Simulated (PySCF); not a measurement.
# C₅H₇Cl₂IO, a complex of two parts: NMR shifts and interaction energy, part 2 of 4

PySCF 2.14.0. Atoms count from 0, parts from 1. Earlier steps stand in the parts before.

## (4) Nuclear shieldings: 800 fs

The job: settings as JSON, then the geometry in Å.

```
{"job": {"kind": "nmr", "xc": "PBE0", "basis": {"default": "pcSseg-1", "I": "def2-SVP"}, "pop": false}, "charge": 0, "multiplicity": 1, "parts": [{"atoms": "0-13", "charge": 0, "multiplicity": 1}, {"atoms": "14-15", "charge": 0, "multiplicity": 1}]}
C     -1.066269     2.534459    -0.685635
C     -0.226121     1.554805     0.148279
C     -1.043175     0.610463     0.866599
O     -2.192874     0.860028     1.147563
C      1.093860     1.450600     0.275568
C      2.133901     2.225447    -0.478579
Cl     3.338530     1.005910    -1.101512
H     -0.504024     2.517799    -1.665625
H     -0.863183     3.643466    -0.438247
H     -2.082380     2.156708    -0.696770
H     -0.496652    -0.266520     1.339236
H      1.375722     0.638303     0.981549
H      1.703735     2.809042    -1.289295
H      2.634323     2.862677     0.157412
I     -4.342155    -0.971282     1.939735
Cl    -6.351959    -2.167080     1.892989
```

Method: GIAO PBE0/pcSseg-1 I:def2-SVP NMR shielding, scalar relativity only through core potentials, gas phase.

What it wrote:

```text
coarse grid: 69048 points
cycle   1  E = -1483.5962637671  dE = -2.656e+01  |g| = 3.405e+00  |ddm| = 9.110e+00
cycle   2  E = -1415.7545238343  dE =  6.784e+01  |g| = 9.947e+00  |ddm| = 6.520e+01
cycle   3  E = -1485.3385119302  dE = -6.958e+01  |g| = 2.456e+00  |ddm| = 6.479e+01
cycle   4  E = -1485.0387651964  dE =  2.997e-01  |g| = 2.354e+00  |ddm| = 5.004e+00
cycle   5  E = -1485.1518277520  dE = -1.131e-01  |g| = 1.926e+00  |ddm| = 4.166e+00
cycle   6  E = -1487.2738956194  dE = -2.122e+00  |g| = 4.738e-01  |ddm| = 2.832e+00
cycle   7  E = -1487.3171081745  dE = -4.321e-02  |g| = 3.534e-01  |ddm| = 8.208e-01
cycle   8  E = -1487.3401394050  dE = -2.303e-02  |g| = 8.599e-02  |ddm| = 3.181e-01
cycle   9  E = -1487.3415143585  dE = -1.375e-03  |g| = 4.090e-02  |ddm| = 9.881e-02
cycle  10  E = -1487.3419506535  dE = -4.363e-04  |g| = 9.262e-03  |ddm| = 4.637e-02
cycle  11  E = -1487.3419745884  dE = -2.393e-05  |g| = 1.995e-03  |ddm| = 1.200e-02
cycle  12  E = -1487.3419754520  dE = -8.635e-07  |g| = 1.069e-03  |ddm| = 3.124e-03
final grid: 142392 points
cycle  13  E = -1487.3419947806  dE =  3.127e-07  |g| = 1.677e-03  |ddm| = 3.336e-03
cycle  14  E = -1487.3419930358  dE =  1.745e-06  |g| = 3.240e-03  |ddm| = 4.779e-03
cycle  15  E = -1487.3419954321  dE = -2.396e-06  |g| = 4.675e-04  |ddm| = 3.282e-03
cycle  16  E = -1487.3419954770  dE = -4.488e-08  |g| = 3.191e-05  |ddm| = 4.064e-04
cycle  17  E = -1487.3419954772  dE = -2.283e-10  |g| = 1.111e-05  |ddm| = 4.312e-05
converged SCF energy = -1487.3419954772

GIAO shielding tensors (ppm)
atom      isotropic    diamagn.    paramagn.     s11        s22        s33       span
  0 C      168.492     245.614     -77.122    149.513    170.595    185.367     35.855
  1 C       39.253     268.538    -229.285    -53.284     28.372    142.672    195.956
  2 C      -19.868     251.449    -271.318   -101.567    -34.725     76.687    178.254
  3 O     -317.379     396.798    -714.176   -895.503   -383.922    327.289   1222.792
  4 C       29.633     258.336    -228.704    -81.655     34.617    135.936    217.590
  5 C      139.352     247.760    -108.408    112.077    130.368    175.612     63.535
  6 Cl     799.105    1145.719    -346.613    575.443    735.935   1085.938    510.495
  7 H       28.791      29.129      -0.338     24.123     29.225     33.025      8.902
  8 H       28.269      25.266       3.003     23.726     26.892     34.191     10.465
  9 H       28.242      29.103      -0.861     22.787     27.623     34.316     11.529
 10 H       22.136      31.559      -9.423     19.400     21.026     25.983      6.583
 11 H       24.835      33.152      -8.317     21.837     23.234     29.435      7.598
 12 H       27.386      29.374      -1.987     21.800     26.800     33.559     11.759
 13 H       28.655      28.535       0.120     23.196     27.929     34.839     11.643
 14 I          nan         nan         nan        nan        nan        nan        nan
 15 Cl    1217.467    1146.164      71.303   1151.957   1248.346   1252.098    100.142
```

Run time: 53 s. Hardware: 1 thread of Intel Xeon Platinum 8259CL at 2.50GHz, shared host; peak memory 1.1 GiB.

In short: σ C2 -19.9, C4 29.6, C1 39.3, C5 139.4, H10 22.14, H11 24.84 ppm.

## (5) Counterpoise and decomposition: PBE0-D3(BJ)/def2-SVP, 800 fs

Settings changed since step 4:

```diff
@@ -1,2 +1,2 @@
-{"job": {"kind": "nmr", "xc": "PBE0", "basis": {"default": "pcSseg-1", "I": "def2-SVP"}, "pop": false}, "charge": 0, "multiplicity": 1, "parts": [{"atoms": "0-13", "charge": 0, "multiplicity": 1}, {"atoms": "14-15", "charge": 0, "multiplicity": 1}]}
+{"job": {"kind": "inter", "xc": "PBE0", "basis": "def2-SVP", "disp": "d3bj"}, "charge": 0, "multiplicity": 1, "parts": [{"atoms": "0-13", "charge": 0, "multiplicity": 1}, {"atoms": "14-15", "charge": 0, "multiplicity": 1}]}
 C     -1.066269     2.534459    -0.685635
```

Method: PBE0-D3(BJ)/def2-SVP interaction energy, counterpoise and uncorrected, gas phase.

What it wrote:

```text
part 1, own basis, geometry of the cluster
coarse grid: 12480 points
cycle   1  E = -729.0886460452  dE =  8.338e-01  |g| = 7.636e-01  |ddm| = 3.963e+00
cycle   2  E = -728.5822744136  dE =  5.064e-01  |g| = 1.711e+00  |ddm| = 3.220e+00
cycle   3  E = -729.2132671915  dE = -6.310e-01  |g| = 1.348e-01  |ddm| = 2.594e+00
cycle   4  E = -729.2170553508  dE = -3.788e-03  |g| = 7.284e-02  |ddm| = 2.574e-01
cycle   5  E = -729.2183510328  dE = -1.296e-03  |g| = 1.705e-02  |ddm| = 8.807e-02
cycle   6  E = -729.2184053605  dE = -5.433e-05  |g| = 7.853e-03  |ddm| = 2.210e-02
cycle   7  E = -729.2184207699  dE = -1.541e-05  |g| = 2.270e-03  |ddm| = 9.741e-03
cycle   8  E = -729.2184218572  dE = -1.087e-06  |g| = 6.178e-04  |ddm| = 3.232e-03
final grid: 116600 points
cycle   9  E = -729.3087453535  dE = -1.251e-05  |g| = 1.028e-02  |ddm| = 2.846e-02
cycle  10  E = -729.3086832333  dE =  6.212e-05  |g| = 2.009e-02  |ddm| = 3.085e-02
cycle  11  E = -729.3087679838  dE = -8.475e-05  |g| = 2.123e-03  |ddm| = 2.224e-02
cycle  12  E = -729.3087690141  dE = -1.030e-06  |g| = 2.870e-04  |ddm| = 2.354e-03
cycle  13  E = -729.3087690350  dE = -2.091e-08  |g| = 7.382e-05  |ddm| = 4.660e-04
cycle  14  E = -729.3087690361  dE = -1.070e-09  |g| = 3.742e-05  |ddm| = 1.083e-04
cycle  15  E = -729.3087690364  dE = -3.320e-10  |g| = 1.005e-05  |ddm| = 4.330e-05
converged SCF energy = -729.3087690364

part 2, own basis, geometry of the cluster
coarse grid: 14344 points
cycle   1  E = -755.6692147383  dE = -2.911e+01  |g| = 3.057e+00  |ddm| = 8.213e+00
cycle   2  E = -755.7190916894  dE = -4.988e-02  |g| = 2.824e+00  |ddm| = 7.534e+00
cycle   3  E = -757.5568245590  dE = -1.838e+00  |g| = 3.673e-01  |ddm| = 3.896e+00
cycle   4  E = -757.5742519577  dE = -1.743e-02  |g| = 2.938e-01  |ddm| = 8.667e-01
cycle   5  E = -757.6032911785  dE = -2.904e-02  |g| = 1.887e-02  |ddm| = 3.924e-01
cycle   6  E = -757.6033725952  dE = -8.142e-05  |g| = 7.507e-03  |ddm| = 2.162e-02
cycle   7  E = -757.6033891670  dE = -1.657e-05  |g| = 6.666e-04  |ddm| = 8.584e-03
cycle   8  E = -757.6033892899  dE = -1.229e-07  |g| = 1.354e-04  |ddm| = 9.727e-04
final grid: 25792 points
cycle   9  E = -757.6033941564  dE = -1.242e-08  |g| = 1.262e-04  |ddm| = 4.581e-04
cycle  10  E = -757.6033941545  dE =  1.901e-09  |g| = 1.466e-04  |ddm| = 3.751e-04
cycle  11  E = -757.6033941621  dE = -7.675e-09  |g| = 2.439e-05  |ddm| = 2.249e-04
cycle  12  E = -757.6033941623  dE = -1.546e-10  |g| = 7.726e-07  |ddm| = 2.907e-05
converged SCF energy = -757.6033941623

part 1, own basis, relaxed alone: E = -729.3348787306 (as before)

part 2, own basis, relaxed alone: E = -757.6033071564 (as before)

cluster
final grid: 142392 points
cycle   1  E = -1486.9226239113  dE = -8.371e-03  |g| = 4.031e-02  |ddm| = 4.632e-01
cycle   2  E = -1486.9224609729  dE =  1.629e-04  |g| = 4.890e-02  |ddm| = 1.332e-01
cycle   3  E = -1486.9232609917  dE = -8.000e-04  |g| = 4.966e-03  |ddm| = 7.377e-02
cycle   4  E = -1486.9232682299  dE = -7.238e-06  |g| = 2.516e-03  |ddm| = 9.466e-03
cycle   5  E = -1486.9232695032  dE = -1.273e-06  |g| = 1.530e-03  |ddm| = 4.837e-03
cycle   6  E = -1486.9232700015  dE = -4.983e-07  |g| = 4.166e-04  |ddm| = 1.910e-03
cycle   7  E = -1486.9232700428  dE = -4.129e-08  |g| = 6.047e-05  |ddm| = 5.861e-04
cycle   8  E = -1486.9232700443  dE = -1.461e-09  |g| = 2.483e-05  |ddm| = 1.579e-04
cycle   9  E = -1486.9232700445  dE = -2.060e-10  |g| = 9.462e-06  |ddm| = 5.226e-05
converged SCF energy = -1486.9232700445

part 1 in the basis of the cluster
final grid: 142392 points
cycle   1  E = -729.3106662477  dE = -1.899e-03  |g| = 9.733e-03  |ddm| = 1.708e-01
cycle   2  E = -729.3106630221  dE =  3.226e-06  |g| = 1.451e-02  |ddm| = 3.048e-02
cycle   3  E = -729.3107040389  dE = -4.102e-05  |g| = 3.405e-03  |ddm| = 1.844e-02
cycle   4  E = -729.3107063573  dE = -2.318e-06  |g| = 1.114e-03  |ddm| = 4.362e-03
cycle   5  E = -729.3107066946  dE = -3.373e-07  |g| = 1.214e-04  |ddm| = 1.692e-03
cycle   6  E = -729.3107066981  dE = -3.482e-09  |g| = 3.409e-05  |ddm| = 1.729e-04
cycle   7  E = -729.3107066984  dE = -3.026e-10  |g| = 9.381e-06  |ddm| = 6.380e-05
converged SCF energy = -729.3107066984

part 2 in the basis of the cluster
final grid: 142392 points
cycle   1  E = -757.6035801549  dE = -1.844e-04  |g| = 1.036e-03  |ddm| = 1.144e-01
cycle   2  E = -757.6035809710  dE = -8.161e-07  |g| = 5.121e-04  |ddm| = 6.147e-03
cycle   3  E = -757.6035810214  dE = -5.040e-08  |g| = 3.548e-04  |ddm| = 1.199e-03
cycle   4  E = -757.6035810644  dE = -4.300e-08  |g| = 7.573e-05  |ddm| = 5.528e-04
cycle   5  E = -757.6035810659  dE = -1.479e-09  |g| = 9.385e-06  |ddm| = 1.179e-04
cycle   6  E = -757.6035810659  dE = -3.797e-11  |g| = 2.419e-06  |ddm| = 1.720e-05
converged SCF energy = -757.6035810659

Interaction energy (kcal/mol)
  counterpoise       -6.796
  uncorrected        -8.129
  dispersion part    -1.160
  deformation        16.356
  binding             9.560

Decomposition of the uncorrected value (kcal/mol)
  electrostatic      -6.401
  Pauli               5.090
  orbital            -5.659
  dispersion         -1.160

Charge of each part in the cluster: 0.040 -0.040
```

Wall time 58 s (1 thread of Intel Xeon Platinum 8259CL at 2.50GHz, shared host); peak memory 0.72 GiB.

In short: -6.80 kcal/mol with counterpoise, basis-set superposition error 1.33.

## (6) NMR shieldings: 1100 fs

The job: settings as JSON, then the geometry in Å.

```
{"job": {"kind": "nmr", "xc": "PBE0", "basis": {"default": "pcSseg-1", "I": "def2-SVP"}, "pop": false}, "charge": 0, "multiplicity": 1, "parts": [{"atoms": "0-13", "charge": 0, "multiplicity": 1}, {"atoms": "14-15", "charge": 0, "multiplicity": 1}]}
C     -0.632128     3.940219     0.395326
C     -0.498653     2.538986     0.946367
C     -1.702537     1.816148     1.346718
O     -2.608902     1.586505     0.577017
C      0.699196     1.992286     1.004405
C      1.958331     2.684252     0.549204
Cl     2.392241     1.780667    -0.971016
H     -0.185852     3.917473    -0.617071
H     -0.188132     4.632433     1.102114
H     -1.650343     4.462535     0.413788
H     -1.758847     1.496524     2.372289
H      0.707897     1.005403     1.468328
H      1.842087     3.768216     0.281888
H      2.758153     2.460807     1.289716
I     -4.328458    -0.738816     1.803423
Cl    -6.170647    -2.187248     2.374103
```

Level: GIAO PBE0/pcSseg-1 I:def2-SVP NMR shielding, scalar relativity only through core potentials, gas phase.

What it wrote:

```text
coarse grid: 69048 points
cycle   1  E = -1484.2128915909  dE = -2.723e+01  |g| = 3.269e+00  |ddm| = 9.062e+00
cycle   2  E = -1441.8295830115  dE =  4.238e+01  |g| = 7.835e+00  |ddm| = 3.672e+01
cycle   3  E = -1483.9942110112  dE = -4.216e+01  |g| = 2.756e+00  |ddm| = 3.633e+01
cycle   4  E = -1486.8658332278  dE = -2.872e+00  |g| = 1.329e+00  |ddm| = 4.536e+00
cycle   5  E = -1482.2943568130  dE =  4.571e+00  |g| = 2.436e+00  |ddm| = 6.388e+00
cycle   6  E = -1487.2824821900  dE = -4.988e+00  |g| = 3.961e-01  |ddm| = 6.432e+00
cycle   7  E = -1487.3097082878  dE = -2.723e-02  |g| = 2.846e-01  |ddm| = 7.053e-01
cycle   8  E = -1487.3272222851  dE = -1.751e-02  |g| = 9.907e-02  |ddm| = 3.088e-01
cycle   9  E = -1487.3293597270  dE = -2.137e-03  |g| = 3.158e-02  |ddm| = 1.156e-01
cycle  10  E = -1487.3295889204  dE = -2.292e-04  |g| = 1.751e-02  |ddm| = 3.930e-02
cycle  11  E = -1487.3296827007  dE = -9.378e-05  |g| = 5.802e-03  |ddm| = 2.691e-02
cycle  12  E = -1487.3296914769  dE = -8.776e-06  |g| = 1.745e-03  |ddm| = 9.571e-03
final grid: 142392 points
cycle  13  E = -1487.3297506556  dE =  3.713e-07  |g| = 2.435e-03  |ddm| = 4.814e-03
cycle  14  E = -1487.3297488105  dE =  1.845e-06  |g| = 3.938e-03  |ddm| = 5.414e-03
cycle  15  E = -1487.3297518567  dE = -3.046e-06  |g| = 6.503e-04  |ddm| = 3.206e-03
cycle  16  E = -1487.3297519448  dE = -8.816e-08  |g| = 6.391e-05  |ddm| = 5.845e-04
cycle  17  E = -1487.3297519458  dE = -1.014e-09  |g| = 1.168e-05  |ddm| = 6.794e-05
cycle  18  E = -1487.3297519459  dE = -4.820e-11  |g| = 7.502e-06  |ddm| = 2.802e-05
converged SCF energy = -1487.3297519459

GIAO shielding tensors (ppm)
atom      isotropic    diamagn.    paramagn.     s11        s22        s33       span
  0 C      167.336     239.308     -71.973    149.247    165.980    186.780     37.533
  1 C       43.196     264.826    -221.630    -57.480     48.991    138.077    195.557
  2 C      -26.418     249.692    -276.109   -117.460    -56.769     94.976    212.435
  3 O     -373.889     401.947    -775.836  -1028.246   -454.116    360.695   1388.941
  4 C       48.922     255.940    -207.018    -71.330     61.090    157.008    228.338
  5 C      137.003     253.897    -116.895    115.351    128.923    166.735     51.384
  6 Cl     813.424    1148.021    -334.596    585.499    768.896   1085.878    500.379
  7 H       28.503      26.965       1.538     23.984     28.773     32.753      8.769
  8 H       29.788      25.531       4.258     25.061     29.124     35.180     10.120
  9 H       28.512      24.553       3.958     24.694     27.199     33.642      8.948
 10 H       21.823      30.735      -8.912     18.689     19.582     27.197      8.508
 11 H       25.550      34.535      -8.985     22.298     25.589     28.764      6.466
 12 H       25.962      29.726      -3.763     21.869     24.900     31.118      9.249
 13 H       26.761      28.677      -1.915     21.929     25.402     32.953     11.024
 14 I          nan         nan         nan        nan        nan        nan        nan
 15 Cl    1163.225    1145.830      17.396   1117.996   1177.492   1194.188     76.191
```

Wall time 57 s (1 thread of Intel Xeon Platinum 8259CL at 2.50GHz, shared host); peak memory 1.1 GiB.

In short: σ C2 -26.4, C1 43.2, C4 48.9, C5 137.0, H10 21.82, H11 25.55 ppm.

## (7) Interaction energy: PBE0-D3(BJ)/def2-SVP, 1100 fs

Settings changed since step 6:

```diff
@@ -1,2 +1,2 @@
-{"job": {"kind": "nmr", "xc": "PBE0", "basis": {"default": "pcSseg-1", "I": "def2-SVP"}, "pop": false}, "charge": 0, "multiplicity": 1, "parts": [{"atoms": "0-13", "charge": 0, "multiplicity": 1}, {"atoms": "14-15", "charge": 0, "multiplicity": 1}]}
+{"job": {"kind": "inter", "xc": "PBE0", "basis": "def2-SVP", "disp": "d3bj"}, "charge": 0, "multiplicity": 1, "parts": [{"atoms": "0-13", "charge": 0, "multiplicity": 1}, {"atoms": "14-15", "charge": 0, "multiplicity": 1}]}
 C     -0.632128     3.940219     0.395326
```

Method: PBE0-D3(BJ)/def2-SVP interaction energy, counterpoise and uncorrected, gas phase.

What it wrote:

```text
part 1, own basis, geometry of the cluster
coarse grid: 12480 points
cycle   1  E = -729.0748374375  dE =  8.472e-01  |g| = 7.766e-01  |ddm| = 3.907e+00
cycle   2  E = -728.6163705242  dE =  4.585e-01  |g| = 1.678e+00  |ddm| = 2.479e+00
cycle   3  E = -729.2027531012  dE = -5.864e-01  |g| = 1.461e-01  |ddm| = 1.886e+00
cycle   4  E = -729.2073634389  dE = -4.610e-03  |g| = 6.874e-02  |ddm| = 2.449e-01
cycle   5  E = -729.2084590762  dE = -1.096e-03  |g| = 1.581e-02  |ddm| = 7.905e-02
cycle   6  E = -729.2085109718  dE = -5.190e-05  |g| = 7.173e-03  |ddm| = 2.106e-02
cycle   7  E = -729.2085224322  dE = -1.146e-05  |g| = 2.184e-03  |ddm| = 7.839e-03
cycle   8  E = -729.2085235236  dE = -1.091e-06  |g| = 5.451e-04  |ddm| = 2.836e-03
final grid: 116600 points
cycle   9  E = -729.3000355215  dE = -1.472e-05  |g| = 1.106e-02  |ddm| = 3.144e-02
cycle  10  E = -729.2999669470  dE =  6.857e-05  |g| = 2.147e-02  |ddm| = 2.711e-02
cycle  11  E = -729.3000615264  dE = -9.458e-05  |g| = 2.061e-03  |ddm| = 1.880e-02
cycle  12  E = -729.3000624839  dE = -9.575e-07  |g| = 3.029e-04  |ddm| = 2.097e-03
cycle  13  E = -729.3000625064  dE = -2.252e-08  |g| = 9.067e-05  |ddm| = 5.006e-04
cycle  14  E = -729.3000625080  dE = -1.673e-09  |g| = 4.280e-05  |ddm| = 1.346e-04
cycle  15  E = -729.3000625085  dE = -4.532e-10  |g| = 1.202e-05  |ddm| = 5.218e-05
converged SCF energy = -729.3000625085

part 2, own basis, geometry of the cluster
coarse grid: 14344 points
cycle   1  E = -755.6725997246  dE = -2.915e+01  |g| = 3.035e+00  |ddm| = 8.199e+00
cycle   2  E = -755.7195822331  dE = -4.698e-02  |g| = 2.813e+00  |ddm| = 7.516e+00
cycle   3  E = -757.5523019247  dE = -1.833e+00  |g| = 3.785e-01  |ddm| = 3.888e+00
cycle   4  E = -757.5673635979  dE = -1.506e-02  |g| = 3.188e-01  |ddm| = 9.131e-01
cycle   5  E = -757.6026429520  dE = -3.528e-02  |g| = 1.785e-02  |ddm| = 4.271e-01
cycle   6  E = -757.6027102557  dE = -6.730e-05  |g| = 8.333e-03  |ddm| = 2.103e-02
cycle   7  E = -757.6027305488  dE = -2.029e-05  |g| = 8.035e-04  |ddm| = 9.233e-03
cycle   8  E = -757.6027307335  dE = -1.847e-07  |g| = 1.536e-04  |ddm| = 1.163e-03
final grid: 25792 points
cycle   9  E = -757.6027042940  dE = -1.127e-08  |g| = 1.637e-04  |ddm| = 4.980e-04
cycle  10  E = -757.6027042831  dE =  1.091e-08  |g| = 2.427e-04  |ddm| = 5.598e-04
cycle  11  E = -757.6027043043  dE = -2.124e-08  |g| = 1.408e-05  |ddm| = 3.361e-04
cycle  12  E = -757.6027043044  dE = -5.798e-11  |g| = 1.184e-06  |ddm| = 1.808e-05
converged SCF energy = -757.6027043044

part 1, own basis, relaxed alone: E = -729.3348787306 (as before)

part 2, own basis, relaxed alone: E = -757.6033071564 (as before)

cluster
final grid: 142392 points
cycle   1  E = -1486.9107096591  dE = -6.078e-03  |g| = 2.833e-02  |ddm| = 4.316e-01
cycle   2  E = -1486.9106773916  dE =  3.227e-05  |g| = 3.482e-02  |ddm| = 9.906e-02
cycle   3  E = -1486.9110691993  dE = -3.918e-04  |g| = 7.938e-03  |ddm| = 5.386e-02
cycle   4  E = -1486.9110824350  dE = -1.324e-05  |g| = 4.161e-03  |ddm| = 9.702e-03
cycle   5  E = -1486.9110865912  dE = -4.156e-06  |g| = 1.356e-03  |ddm| = 6.316e-03
cycle   6  E = -1486.9110871024  dE = -5.113e-07  |g| = 3.207e-04  |ddm| = 2.545e-03
cycle   7  E = -1486.9110871300  dE = -2.758e-08  |g| = 1.168e-04  |ddm| = 5.294e-04
cycle   8  E = -1486.9110871339  dE = -3.913e-09  |g| = 5.906e-05  |ddm| = 2.350e-04
cycle   9  E = -1486.9110871351  dE = -1.131e-09  |g| = 1.524e-05  |ddm| = 1.108e-04
cycle  10  E = -1486.9110871351  dE = -7.185e-11  |g| = 6.008e-06  |ddm| = 3.085e-05
converged SCF energy = -1486.9110871351

part 1 in the basis of the cluster
final grid: 142392 points
cycle   1  E = -729.3017764022  dE = -1.716e-03  |g| = 8.908e-03  |ddm| = 1.974e-01
cycle   2  E = -729.3017807140  dE = -4.312e-06  |g| = 1.249e-02  |ddm| = 2.601e-02
cycle   3  E = -729.3018099114  dE = -2.920e-05  |g| = 3.161e-03  |ddm| = 1.271e-02
cycle   4  E = -729.3018118040  dE = -1.893e-06  |g| = 1.075e-03  |ddm| = 3.516e-03
cycle   5  E = -729.3018120863  dE = -2.823e-07  |g| = 3.380e-04  |ddm| = 1.613e-03
cycle   6  E = -729.3018121147  dE = -2.842e-08  |g| = 4.114e-05  |ddm| = 3.413e-04
cycle   7  E = -729.3018121151  dE = -3.533e-10  |g| = 1.970e-05  |ddm| = 7.828e-05
converged SCF energy = -729.3018121151

part 2 in the basis of the cluster
final grid: 142392 points
cycle   1  E = -757.6028658570  dE = -1.605e-04  |g| = 9.690e-04  |ddm| = 1.201e-01
cycle   2  E = -757.6028665281  dE = -6.711e-07  |g| = 5.263e-04  |ddm| = 6.228e-03
cycle   3  E = -757.6028665793  dE = -5.126e-08  |g| = 3.722e-04  |ddm| = 1.260e-03
cycle   4  E = -757.6028666276  dE = -4.824e-08  |g| = 7.623e-05  |ddm| = 5.798e-04
cycle   5  E = -757.6028666291  dE = -1.538e-09  |g| = 9.119e-06  |ddm| = 1.176e-04
cycle   6  E = -757.6028666291  dE = -3.047e-11  |g| = 2.030e-06  |ddm| = 1.535e-05
converged SCF energy = -757.6028666291

Interaction energy (kcal/mol)
  counterpoise       -5.207
  uncorrected        -6.407
  dispersion part    -1.186
  deformation        22.052
  binding            16.845

Decomposition of the uncorrected value (kcal/mol)
  electrostatic      -3.484
  Pauli               2.313
  orbital            -4.051
  dispersion         -1.186

Charge of each part in the cluster: 0.030 -0.030
```

Run time: 60 s. Hardware: 1 thread of Intel Xeon Platinum 8259CL at 2.50GHz, shared host; peak memory 0.72 GiB.

In short: -5.21 kcal/mol with counterpoise, basis-set superposition error 1.20.

(Part 2 of 4 ends here.)
